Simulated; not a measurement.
# NbInS4: one candidate of a structure search, part 2 of 2

Aim: relax a trial structure of NbInS4 and see where it ends.

DFT PBE, scalar-relativistic, plane waves, PAW. The steps go on from the part before.

### Step 5. Final relaxation

The end of the coarse run is made exact in the group found at a tolerance of 0.06 Å and reduced to its primitive cell.

The input, input.yaml:

```yaml
crystal:
  lattice:
    - [4.2968049004, 0.0, 0.0]
    - [-2.1484024502, 3.7211421988, 0.0]
    - [0.0, 0.0, 7.3713335031]
  atoms:
    - { symbol: Nb, position: [0.0, 0.0, 0.5], spin: 0.8 }
    - { symbol: In, position: [0.0, 0.0, 0.0] }
    - { symbol: S, position: [0.3333333333, 0.6666666667, 0.6921898046] }
    - { symbol: S, position: [0.3333333333, 0.6666666667, 0.3078101954] }
    - { symbol: S, position: [0.6666666667, 0.3333333333, 0.6921898046] }
    - { symbol: S, position: [0.6666666667, 0.3333333333, 0.3078101954] }
basis:
  ecutwfc: 420
kpoints:
  mp_grid: { grid: [12, 12, 6] }
hamiltonian:
  xc: pbe
scf:
  occupations: { method: gaussian, width: 0.1 }
output:
  forces: true
  stress: true
  eigenvalues: true
  populations: true
magnetization:
  spin_polarized: true
relax:
  adjacent_minimum: "off"
  f_tol: 0.01
  max_steps: 80
  cell: { stress_tol: 0.05 }
```

Launch:

```
$ dft run input.yaml --threads 1 --pin off --max-ram 2560MiB --backend cpu --events-out ev --progress --plain --runs-dir out
```

Output:

```text
Warning: RAYON_NUM_THREADS=1 ignored (pool sized by the plan → 1); use --threads N
Engine: dft, x86_64-unknown-linux-gnu
Pseudopotentials: kind: paw
Pseudopotential: Nb, paw, valence charge 13, recommended cutoff 420 eV (normal), Nb.paw
Pseudopotential: In, paw, valence charge 13, recommended cutoff 420 eV (normal), In.paw
Pseudopotential: S, paw, valence charge 6, recommended cutoff 420 eV (normal), S.paw
Functional definition: PBE
  parameter kappa = 0.804
  parameter beta = 0.06672455060314922
  exchange = pbe_x(kappa = kappa, mu = beta*pi^2/3)
  correlation = pbe_c(beta = beta)
Crystal: 6 atoms, lattice volume = 117.860 Å³
Basis set: ecut = 420 eV, 2311 PW (Γ), exchange–correlation on 60×60×100 points (8 copies of the dense FFT grid, shifted against one another)
Bands: 32, of which v1, the nominal top of the filled ones, is band 25 counted from 1 (24 counted from 0)
Symmetry: 24 space group operations
Space group: P6/mmm (ITA 191), of the structure as read, at distance tolerance 4.9e-5 Å
Magnetic group: BNS 191.233 (UNI 1463), of the structure as read, at distance tolerance 4.9e-5 Å
k-points: 76 of 864
Non-local potential: Nb, projectors of the file, l = 0: 3, l = 1: 2, l = 2: 2, l = 3: 1
Non-local potential: In, projectors of the file, l = 0: 2, l = 1: 2, l = 2: 2, l = 3: 2
Non-local potential: S, projectors of the file, l = 0: 2, l = 1: 2, l = 2: 2
PAW form: soft (Blöchl's): semilocal exchange-correlation on the pseudo side does not see the compensation charge
PAW one-centre angular grid: Nb, 590 points (default); XC on 64 Gauss nodes
PAW one-centre angular grid: In, 590 points (default); XC on 64 Gauss nodes
PAW one-centre angular grid: S, 110 points (default); XC on 64 Gauss nodes
Initial density: superposition of atomic densities (chi_scale 0.1, normalization cell, long waves kept (reshape's long-wave potential 0.02 eV rms))
Starting moments: Σ|m| = 0.8 μB on 1 of 6 sites
Initial wavefunctions: pseudopotential atomic-orbital guess
Functional: x = pbe(κ = 0.804, μ = 0.2195149727645171), c = pbe(β = 0.06672455060314922)
iter 1 solved again at ethr=2.78e-3 eV; its pass at ethr=3.10e-3 eV (dr2=1.39e0 eV) is discarded
SCF iter   1: F=—  HF=-13756.569833 eV  |F-HF|=—  |Δ(HF+E_count)|=         —  Δρ=1.62e-2 (↑1.62e-2 ↓1.44e-2)  dr2=1.40e0  dr2_m=2.70e-2  M=0.682 μB ∫|m|=0.783 μB  β_m=0.30  ethr=2.78e-3  ⟨swp⟩=1.0  Hψ=28546  notcnv=0
Mixer restart at iter 1: flushing history
preconditioner: auto → Kerker (q_TF=auto, 2.365 Å⁻¹)  [metal: Δε(μ)=0.003 eV  Ē_g=9.793 eV  σ=0.100 eV  W_gap=0.01  n_scr=22 (ndim 8)  ℏωp=22.2 eV  f_vac=0.000  D(μ)=5.71/eV (n_scr^D=42)]
spin=Collinear: Kerker preconditioning applied to the charge; magnetization (m = ρ↑ − ρ↓) channel mixes plain (no charge-response kernel on spin).
SCF iter   2: F=—  HF=-13756.735578 eV  |F-HF|=—  |Δ(HF+E_count)|=   1.66e-1  Δρ=1.19e-2 (↑1.19e-2 ↓1.08e-2)  dr2=7.00e-1  dr2_m=1.94e-2  M=0.698 μB ∫|m|=0.796 μB  β_m=0.65  ethr=2.78e-3  ⟨swp⟩=2.0  Hψ=6012  notcnv=0  defer=3
SCF iter   3: F=—  HF=-13756.758579 eV  |F-HF|=—  |Δ(HF+E_count)|=   2.30e-2  Δρ=4.37e-3 (↑4.37e-3 ↓2.26e-3)  dr2=5.11e-2  dr2_m=6.60e-3  M=0.817 μB ∫|m|=0.899 μB  β_m=0.82  ethr=1.40e-3  ⟨swp⟩=3.0  Hψ=10783  notcnv=0  defer=92
SCF iter   4: F=—  HF=-13756.792362 eV  |F-HF|=—  |Δ(HF+E_count)|=         —  Δρ=2.80e-3 (↑2.80e-3 ↓2.06e-3)  dr2=1.36e-2  dr2_m=5.69e-3  M=1.015 μB ∫|m|=1.104 μB  β_m=0.82  ethr=1.02e-4  ⟨swp⟩=2.0  Hψ=10134  notcnv=0  defer=199
Mixer restart at iter 4: flushing history
SCF iter   5: F=—  HF=-13756.791510 eV  |F-HF|=—  |Δ(HF+E_count)|=   8.52e-4  Δρ=9.77e-4 (↑9.77e-4 ↓8.59e-4)  dr2=4.55e-3  dr2_m=6.83e-4  M=1.038 μB ∫|m|=1.139 μB  β_m=0.91  ethr=2.71e-5  ⟨swp⟩=1.6  Hψ=6475  notcnv=0  defer=212
SCF iter   6: F=—  HF=-13756.791312 eV  |F-HF|=—  |Δ(HF+E_count)|=   1.98e-4  Δρ=1.65e-4 (↑1.58e-4 ↓1.65e-4)  dr2=5.60e-4  dr2_m=2.01e-6  M=1.048 μB ∫|m|=1.163 μB  β_m=0.96  ethr=9.10e-6  ⟨swp⟩=2.0  Hψ=7388  notcnv=0  defer=215
SCF iter   7: F=—  HF=-13756.791273 eV  |F-HF|=—  |Δ(HF+E_count)|=   3.88e-5  Δρ=8.43e-5 (↑6.74e-5 ↓8.43e-5)  dr2=1.44e-4  dr2_m=9.60e-7  M=1.048 μB ∫|m|=1.166 μB  β_m=0.98  ethr=1.12e-6  ⟨swp⟩=2.1  Hψ=5704  notcnv=0  defer=220
SCF iter   8: F=—  HF=-13756.791254 eV  |F-HF|=—  |Δ(HF+E_count)|=   1.91e-5  Δρ=6.44e-5 (↑6.44e-5 ↓2.98e-5)  dr2=1.31e-5  dr2_m=9.78e-7  M=1.047 μB ∫|m|=1.166 μB  β_m=0.99  ethr=2.88e-7  ⟨swp⟩=2.0  Hψ=6205  notcnv=0  defer=223
SCF iter   9: F=—  HF=-13756.791255 eV  |F-HF|=—  |Δ(HF+E_count)|=   1.53e-6  Δρ=1.73e-5 (↑1.73e-5 ↓1.23e-5)  dr2=1.27e-6  dr2_m=4.66e-8  M=1.047 μB ∫|m|=1.165 μB  β_m=0.99  ethr=2.61e-8  ⟨swp⟩=2.0  Hψ=8378  notcnv=0  defer=223
SCF iter  10: F=—  HF=-13756.791255 eV  |F-HF|=—  |Δ(HF+E_count)|=   1.77e-8  Δρ=6.24e-6 (↑5.66e-6 ↓6.24e-6)  dr2=1.99e-7  dr2_m=1.28e-8  M=1.048 μB ∫|m|=1.165 μB  β_m=0.99  ethr=2.54e-9  ⟨swp⟩=2.0  Hψ=7844  notcnv=0  defer=223
SCF iter  11: F=—  HF=-13756.791255 eV  |F-HF|=—  |Δ(HF+E_count)|=   8.16e-8  Δρ=1.53e-6 (↑1.39e-6 ↓1.53e-6)  dr2=1.59e-8  dr2_m=6.57e-10  M=1.048 μB ∫|m|=1.165 μB  β_m=1.00  ethr=3.97e-10  ⟨swp⟩=2.0  Hψ=7757  notcnv=0  defer=223
SCF iter  12: F=-13756.791255 eV  HF=-13756.791255 eV  |F-HF|=3.64e-11  |Δ(HF+E_count)|=   4.03e-9  Δρ=2.92e-7 (↑2.92e-7 ↓2.72e-7)  dr2=6.87e-10  dr2_m=3.56e-12  M=1.048 μB ∫|m|=1.165 μB  ethr=3.19e-11  ⟨swp⟩=6.8  Hψ=18352  notcnv=0
SCF 1 converged in 12 iterations: F = -13756.791255 eV  dr2 = 6.87e-10
relax step   1: F+E_penalty+E_count = -13756.79125537 eV  Δ(F+E_penalty+E_count) = +0.000e0 eV  max|allowed force component| = 1.329e-1 eV/Å  Δτ_max = 0.0000 Å  P = +0.123 GPa  Ω = 117.860 Å³  (12 SCF iters, dr2 threshold 1.00e-7 eV, accepted)
[... from here on, the SCF cycles and remarks between the steps are left out ...]
relax step   2: F+E_penalty+E_count = -13756.80477361 eV  Δ(F+E_penalty+E_count) = -1.352e-2 eV  max|allowed force component| = 3.506e-2 eV/Å  Δτ_max = 0.0300 Å  P = +0.383 GPa  Ω = 117.811 Å³  energy of the carried Pulay correction = +5.698e-6 eV  (8 SCF iters, dr2 threshold 6.00e-7 eV, accepted)
relax step   3: F+E_penalty+E_count = -13756.80858260 eV  Δ(F+E_penalty+E_count) = -3.809e-3 eV  max|allowed force component| = 2.468e-3 eV/Å  Δτ_max = 0.0045 Å  P = -0.050 GPa  Ω = 118.094 Å³  energy of the carried Pulay correction = -2.711e-5 eV  (8 SCF iters, dr2 threshold 6.00e-7 eV, accepted)
relax step   4: F+E_penalty+E_count = -13756.81874582 eV  Δ(F+E_penalty+E_count) = -1.016e-2 eV  max|allowed force component| = 8.730e-2 eV/Å  Δτ_max = 0.0061 Å  P = -0.513 GPa  Ω = 117.693 Å³  energy of the carried Pulay correction = +1.948e-5 eV  (8 SCF iters, dr2 threshold 5.03e-7 eV, accepted)
relax step   5: F+E_penalty+E_count = -13756.88444811 eV  Δ(F+E_penalty+E_count) = -6.570e-2 eV  max|allowed force component| = 2.495e-1 eV/Å  Δτ_max = 0.0011 Å  P = -1.685 GPa  Ω = 116.665 Å³  energy of the carried Pulay correction = +1.398e-4 eV  (9 SCF iters, dr2 threshold 6.00e-7 eV, accepted)
relax step   6: F+E_penalty+E_count = -13757.04746791 eV  Δ(F+E_penalty+E_count) = -1.630e-1 eV  max|allowed force component| = 9.344e-3 eV/Å  Δτ_max = 0.0171 Å  P = -1.125 GPa  Ω = 113.578 Å³  energy of the carried Pulay correction = +5.071e-4 eV  (9 SCF iters, dr2 threshold 6.00e-7 eV, accepted)
relax step   7: F+E_penalty+E_count = -13757.08708547 eV  Δ(F+E_penalty+E_count) = -3.962e-2 eV  max|allowed force component| = 2.205e-1 eV/Å  Δτ_max = 0.0243 Å  P = +0.761 GPa  Ω = 108.983 Å³  energy of the carried Pulay correction = +1.073e-3 eV  (8 SCF iters, dr2 threshold 6.00e-7 eV, accepted)
relax step   8: F+E_penalty+E_count = -13757.09869550 eV  Δ(F+E_penalty+E_count) = -1.161e-2 eV  max|allowed force component| = 8.386e-3 eV/Å  Δτ_max = 0.0108 Å  P = +0.040 GPa  Ω = 109.794 Å³  energy of the carried Pulay correction = +9.712e-4 eV  (8 SCF iters, dr2 threshold 6.00e-7 eV, accepted)
relax step   9: F+E_penalty+E_count = -13757.09953540 eV  Δ(F+E_penalty+E_count) = -8.399e-4 eV  max|allowed force component| = 1.512e-2 eV/Å  Δτ_max = 0.0039 Å  P = +0.038 GPa  Ω = 109.606 Å³  energy of the carried Pulay correction = +9.946e-4 eV  (6 SCF iters, dr2 threshold 2.57e-7 eV, accepted)
relax step  10: F+E_penalty+E_count = -13757.09967462 eV  Δ(F+E_penalty+E_count) = -1.392e-4 eV  max|allowed force component| = 2.662e-3 eV/Å  Δτ_max = 0.0037 Å  P = -0.025 GPa  Ω = 109.557 Å³  energy of the carried Pulay correction = +1.001e-3 eV  (7 SCF iters, dr2 threshold 1.43e-8 eV, accepted)
relax step  11: F+E_penalty+E_count = -13757.09965094 eV  Δ(F+E_penalty+E_count) = +2.368e-5 eV  max|allowed force component| = 2.495e-3 eV/Å  Δτ_max = 0.0000 Å  P = -0.025 GPa  Ω = 109.557 Å³  stress off target by 2.88e-2 GPa  SCF on the basis re-selected at this cell (its energy is not comparable with the rows above)  (7 SCF iters)
basis re-selected at this cell: Δ(F+E_penalty+E_count) = +2.368e-5 eV, ΔP = +0.000 GPa vs the last step (what re-selecting the basis moved, of the pressure what is left beyond the Pulay correction that the steps carried, after the strain that the cell walked since its last selection, with what the two solves' SCF thresholds leave and, on support functions, any second-order correction that the steps lacked; it is no measure of the basis error at this ecutwfc). The dense FFT grid was sized anew with the basis: this SCF ran on 32×32×45 points, the steps before it on 30×30×50, so part of this shift can come from that change (see relax.cell in the input reference). This SCF's stress stands 2.88e-2 GPa from its target on what of the cell is left free (relax.cell.stress_tol is 5.00e-2 GPa) and its largest allowed force component is 2.50e-3 eV/Å (relax.f_tol is 1.00e-2 eV/Å): within both
SCF converged after 7 iterations
Magnetization: -0.0000 μB (25.0000 up, 25.0000 down)
Absolute magnetization: 0.0000 μB (∫|ρ↑−ρ↓|, with the PAW one-centre terms)
Spin contamination: 0.0000 ħ² per cell (⟨S²⟩ above its minimum at these occupations)
Per-site moments (μB) at R_I (Å): [(1.5142240291721644e-9, 1.1822105684613615), (-7.574805659996711e-11, 1.2845872302144925), (-4.74279516274952e-10, 0.991122232343907), (-4.74279521341273e-10, 0.991122232343907), (-4.742795220746973e-10, 0.9911222323439072), (-4.742795222158292e-10, 0.9911222323439072)]
Free energy (F): -13757.099651 eV
Harris-Foulkes:  -13757.099651 eV  (|F-HF|=2.91e-11)
Internal energy: -13757.086999 eV  (E = F + TS)
E sigma→0 (E₀):  -13757.093325 eV
Entropy (-TS):   -0.012652 eV (-2.109 meV/atom)
Fermi energy:    11.193784 eV
--- Per-component energies (eV) ---
  E_band       = -93.132184
  E_kinetic    = 1056.090180
  E_local      = -2417.681989  (includes V_loc(G=0)·N_el)
  E_nonlocal   = 603.382503
  E_hartree    = 875.096362
  E_xc         = -778.133246
  E_vxc        = -660.530816  (∫ρ·V_xc dr)
  E_paw        = -9625.518999  (= ΣΔE_a)
  E_vpaw       = -424.584667  (= ΣTr[D̂ρ^β])
  E_aug_tail   = 0.000039  (compensation charges beyond the density's cutoff)
  E_ewald      = -3470.321850
  E_smearing   = -0.012652  (= −TS)
  E_closure    = 0.000000  (closes the sum)
  Σ components = -13757.099651   (vs F -13757.099651, Δ=0.00e0)
--- Forces (eV/Å), atoms counted from 1 ---
  atom   1  Nb    -0.00000000     0.00000000     0.00000000
  atom   2  In     0.00000000     0.00000000     0.00000000
  atom   3  S      0.00000000    -0.00000000     0.00249511
  atom   4  S     -0.00000000    -0.00000000    -0.00249511
  atom   5  S      0.00000000     0.00000000     0.00249511
  atom   6  S      0.00000000     0.00000000    -0.00249511
  max |Σ_I F_I| component: 5.55e-17 eV/Å
--- Stress (GPa, compression-positive) ---
       -0.023247       0.000000       0.000000
        0.000000      -0.023247       0.000000
        0.000000       0.000000      -0.028800
  P = ⅓ Tr σ = -0.0251 GPa (-0.251 kbar)
--- Band table (eV; the first three rows and the last of 152) ---
  k-point 0 ↑: bands = ["-44.8762", "-20.9678", "-20.9678", "-20.7660", "-5.5946", "-3.3483", "-3.3483", "-3.3180", "-3.2981", "-3.2981", "-3.1662", "-1.2754", "1.1829", "2.9321", "4.1714", "4.1714", "6.5450", "6.5450", "7.5908", "8.2765", "8.2765", "8.3654", "8.3654", "8.7625", "10.0874", "11.6738", "12.1185", "12.1185", "13.2943", "13.6552", "14.4258", "14.4258"]
[... 3 lines left out ...]
--- Relaxed structure (10 steps of the walk, 10 accepted, 1 SCFs on fresh bases) ---
  F+E_penalty+E_count = -13757.09965094 eV   max|allowed force component| = 2.495e-3 eV/Å   (the final SCF, on the basis selected at the relaxed cell)
  cell:  # Å, volume = 109.5574 Å³
    - [4.506824471105781, 9.14733673379042e-33, 0.0]
    - [-2.2534122355528905, 3.9030244823749736, -4.5312962703485346e-33]
    - [0.0, -8.590121585174045e-33, 6.228301722252085]
  atoms:
    - { symbol: Nb, position: [-2.0503772071205003e-35, -3.1305445044582586e-34, 0.5] }
    - { symbol: In, position: [-1.2798812302719438e-34, 6.11013278711718e-36, 7.844457972438197e-20] }
    - { symbol: S, position: [0.3333333333333333, 0.6666666666666666, 0.692887296602352] }
    - { symbol: S, position: [0.3333333333333333, 0.6666666666666666, 0.30711270339764785] }
    - { symbol: S, position: [0.6666666666666666, 0.3333333333333333, 0.692887296602352] }
    - { symbol: S, position: [0.6666666666666666, 0.3333333333333333, 0.3071127033976478] }
--- Löwdin populations: 6 sites ---
  site symbol       q [e]    m [muB]
     0     Nb     12.6005     0.0000
     1     In     12.9517    -0.0000
     2      S      6.0056    -0.0000
     3      S      6.0056    -0.0000
     4      S      6.0056    -0.0000
     5      S      6.0056    -0.0000
  spilling = 0.008510 (of n_electrons = 50.000000)
```

It took 6.7 min on 1 thread of Intel Xeon at 2.70GHz, shared host; peak memory 0.74 GiB.

The steps of the relaxation:

```
step  E - E(step 1) (eV/cell)  largest force component (eV/Å)  pressure (GPa)  volume (Å³)
   1                   0.0000                          0.1329            0.12       117.86
   2                  -0.0135                          0.0351            0.38       117.81
   3                  -0.0173                          0.0025           -0.05       118.09
   4                  -0.0275                          0.0873           -0.51       117.69
   5                  -0.0932                          0.2495           -1.69       116.66
   6                  -0.2562                          0.0093           -1.12       113.58
   7                  -0.2958                          0.2205            0.76       108.98
   8                  -0.3074                          0.0084            0.04       109.79
   9                  -0.3083                          0.0151            0.04       109.61
  10                  -0.3084                          0.0027           -0.03       109.56
  11                  -0.3084                          0.0025           -0.03       109.56
```

Step 1 is the start. Step 11 repeats the geometry before it on a plane-wave basis chosen anew for that cell, so its energy need not be comparable with the rows above.

|  | before | after | change |
| --- | --- | --- | --- |
| a (Å) | 4.297 | 4.507 | +4.9 % |
| b (Å) | 4.297 | 4.507 | +4.9 % |
| c (Å) | 7.371 | 6.228 | -15.5 % |
| volume (Å³/atom) | 19.64 | 18.26 | -7.0 % |
| shortest distance (Å) | 2.481 | 2.403 | -3.1 % |
| space group (0.01 Å) | P6/mmm | P6/mmm | same |

The run keeps the 24 symmetry operations of the start, so it could not have lowered the symmetry.

By site:

```csv
atom,Löwdin electrons
Nb1,12.60
In2,12.95
S3,6.01
S4,6.01
S5,6.01
S6,6.01
```

The Löwdin counts miss 0.43 of the 50 electrons, which the atomic orbitals do not span, so they are no charges.

### Step 6. Relaxation repeated from the relaxed cell

The input, input.yaml:

```yaml
crystal:
  lattice:
    - [4.5068244711, 0.0, 0.0]
    - [-2.2534122356, 3.9030244824, 0.0]
    - [0.0, 0.0, 6.2283017223]
  atoms:
    - { symbol: Nb, position: [0.0, 0.0, 0.5] }
    - { symbol: In, position: [0.0, 0.0, 0.0] }
    - { symbol: S, position: [0.3333333333, 0.6666666667, 0.6928872966] }
    - { symbol: S, position: [0.3333333333, 0.6666666667, 0.3071127034] }
    - { symbol: S, position: [0.6666666667, 0.3333333333, 0.6928872966] }
    - { symbol: S, position: [0.6666666667, 0.3333333333, 0.3071127034] }
basis:
  ecutwfc: 420
kpoints:
  mp_grid: { grid: [12, 12, 6] }
hamiltonian:
  xc: pbe
scf:
  occupations: { method: gaussian, width: 0.1 }
output:
  forces: true
  stress: true
  eigenvalues: true
relax:
  adjacent_minimum: "off"
  f_tol: 0.01
  max_steps: 80
  cell: { stress_tol: 0.05 }
```

Launch:

```
$ dft run input.yaml --threads 1 --pin off --max-ram 2560MiB --backend cpu --events-out ev --progress --plain --runs-dir out
```

Output, cut to the lines that bear on the results:

```text
Warning: RAYON_NUM_THREADS=1 ignored (pool sized by the plan → 1); use --threads N
[...]
Pseudopotentials: kind: paw
Pseudopotential: Nb, paw, valence charge 13, recommended cutoff 420 eV (normal), Nb.paw
Pseudopotential: In, paw, valence charge 13, recommended cutoff 420 eV (normal), In.paw
Pseudopotential: S, paw, valence charge 6, recommended cutoff 420 eV (normal), S.paw
Functional definition: PBE
[...]
Crystal: 6 atoms, lattice volume = 109.557 Å³
Basis set: ecut = 420 eV, 2163 PW (Γ), exchange–correlation on 64×64×90 points (8 copies of the dense FFT grid, shifted against one another)
Bands: 31, of which v1, the nominal top of the filled ones, is band 25 counted from 1 (24 counted from 0)
Symmetry: 24 space group operations
Space group: P6/mmm (ITA 191), of the structure as read, at distance tolerance 4.8e-5 Å
k-points: 76 of 864
[...]
       -0.000000      -0.023240       0.000000
        0.000000       0.000000      -0.028792
  P = ⅓ Tr σ = -0.0251 GPa (-0.251 kbar)
--- Band table (eV; the first three rows and the last of 76) ---
[...]
--- Relaxed structure (1 steps of the walk, 1 accepted, 1 SCFs on fresh bases) ---
  F+E_penalty+E_count = -13757.09965094 eV   max|allowed force component| = 2.496e-3 eV/Å   (the final SCF, on the basis selected at the relaxed cell)
  cell:  # Å, volume = 109.5574 Å³
    - [4.50682447111734, 2.8867551848166722e-11, 0.0]
    - [-2.25341223558367, 3.9030244823705496, 0.0]
    - [0.0, 0.0, 6.2283017223]
  atoms:
    - { symbol: Nb, position: [0.0, 0.0, 0.49999999999999994] }
    - { symbol: In, position: [0.0, 0.0, 0.0] }
    - { symbol: S, position: [0.33333333333333326, 0.6666666666666666, 0.6928872965999999] }
    - { symbol: S, position: [0.33333333333333326, 0.6666666666666666, 0.30711270339999996] }
    - { symbol: S, position: [0.6666666666666667, 0.3333333333333333, 0.6928872965999999] }
    - { symbol: S, position: [0.6666666666666667, 0.3333333333333333, 0.30711270339999996] }
```

It took 28 s on 1 thread of Intel Xeon at 2.70GHz, shared host; peak memory 0.54 GiB.

Step by step:

```csv
step,E - E(step 1) (eV/cell),largest force component (eV/Å),pressure (GPa),volume (Å³)
1,0.0000,0.0025,-0.03,109.56
2,0.0000,0.0025,-0.03,109.56
```

Step 1 is the start. Step 2 repeats the geometry before it on a plane-wave basis chosen anew for that cell, so its energy need not be comparable with the rows above.

|  | before | after | change |
| --- | --- | --- | --- |
| a (Å) | 4.507 | 4.507 | 0.0 % |
| b (Å) | 4.507 | 4.507 | 0.0 % |
| c (Å) | 6.228 | 6.228 | 0.0 % |
| volume (Å³/atom) | 18.26 | 18.26 | 0.0 % |
| shortest distance (Å) | 2.403 | 2.403 | 0.0 % |
| space group (0.01 Å) | P6/mmm | P6/mmm | same |

The run keeps the 24 symmetry operations of the start, so it could not have lowered the symmetry.

### Step 7. What came out

What follows sums up all 2 parts. Changes of volume or cell count from the first structure of part 1.

| quantity | value |
| --- | --- |
| symmetry at the end (tolerance 0.05 Å) | space group P6/mmm (No. 191) |
| conventional cell | a = 4.507 Å, b = 4.507 Å, c = 6.228 Å, α = 90.00°, β = 90.00°, γ = 120.00° |
| volume | 18.26 Å³/atom |
| energy over the elements | +0.21 eV/atom |
| gap on the mesh | none (metal) |

In words: The space group P6/mmm (No. 191) is kept, and the volume per atom shrinks by 2.4 % from the first guess. The formation energy is positive, so the separate elements lie lower. No finished test with a distortion of lower symmetry is shown, so the end may be a saddle point. Other magnetic orders were not searched.
